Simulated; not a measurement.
# Li3BrO: the cost of one run

Program: an electronic-structure code. Level of theory: DFT PBE, scalar-relativistic, plane waves, PAW. These are calculated values, not measurements.

1 further run of the same task is left out (set aside as unsound or not needed).

## 1. The system as given

Symmetry: Pm-3m, No. 221, cubic system. Conventional cell: a = 3.988 Å, b = 3.988 Å, c = 3.988 Å, α = 90.00°, β = 90.00°, γ = 90.00°. Li (site symmetry 4/mmm) has 2 O at 1.99 Å and 8 Li at 2.82 Å and 4 Br at 2.82 Å as nearest neighbours. Br (site symmetry m-3m) has 12 Li at 2.82 Å as nearest neighbours. Around O (site symmetry m-3m) lie 6 Li at 1.99 Å.

Structure file:

```cif
data_structure
_symmetry_space_group_name_H-M 'P 1'
_symmetry_Int_Tables_number 1
_cell_length_a 3.9880
_cell_length_b 3.9880
_cell_length_c 3.9880
_cell_angle_alpha 90.000
_cell_angle_beta 90.000
_cell_angle_gamma 90.000
_cell_volume 63.43
loop_
_atom_site_label
_atom_site_type_symbol
_atom_site_fract_x
_atom_site_fract_y
_atom_site_fract_z
_atom_site_occupancy
Li1 Li 0.00000 0.00000 0.50000 1
Li2 Li 0.00000 0.50000 0.00000 1
Li3 Li 0.50000 0.00000 0.00000 1
Br1 Br 0.50000 0.50000 0.50000 1
O1 O 0.00000 0.00000 0.00000 1
```

The cell was relaxed beforehand at this level, from a distorted copy of a database structure. At a tolerance of 0.02 Å it has space group Pm-3m (No. 221); it has 12.69 Å³/atom, an uncorrected energy of -1.70 eV/atom over the elements.

## 2. Static run: bands, density of states and charges

Input file input.yaml:

```yaml
crystal:
  lattice:
    - [3.988031175, 0.0, 0.0]
    - [0.0, 3.988031175, 0.0]
    - [0.0, 0.0, 3.988031175]
  atoms:
    - { symbol: Li, position: [0.0, 0.0, 0.5] }
    - { symbol: Li, position: [0.0, 0.5, 0.0] }
    - { symbol: Li, position: [0.5, 0.0, 0.0] }
    - { symbol: Br, position: [0.5, 0.5, 0.5] }
    - { symbol: O, position: [0.0, 0.0, 0.0] }
basis:
  ecutwfc: 420
kpoints:
  mp_grid: { grid: [6, 6, 6] }
  band_path:
    path:
      - [[0.0, 0.0, 0.0], [0.0, 0.5, 0.0], [0.5, 0.5, 0.0], [0.0, 0.0, 0.0], [0.5, 0.5, 0.5], [0.0, 0.5, 0.0]]
      - [[0.5, 0.5, 0.5], [0.5, 0.5, 0.0]]
    npoints: 14
hamiltonian:
  xc: pbe
scf:
  occupations: { method: gaussian, width: 0.02 }
  n_extra_bands: 12
output:
  forces: true
  stress: true
  eigenvalues: true
  populations: true
  dos: { projected: true, de: 0.02, nscf_kmesh: { grid: [9, 9, 9] } }
  bader: true
  write_density: true
  write_potential: true
  elf: true
  volumetric_format: npy
```

Started as:

```sh
dft run input.yaml --threads 1 --pin off --max-ram 2048MiB --backend cpu --events-out ev --progress --plain --runs-dir out
```

**Question.** How long does this run take on 1 thread of Intel Xeon Platinum 8488C (Sapphire Rapids), shared host, and how much memory does it need?

About 31 s, with a peak of 0.39 GiB.
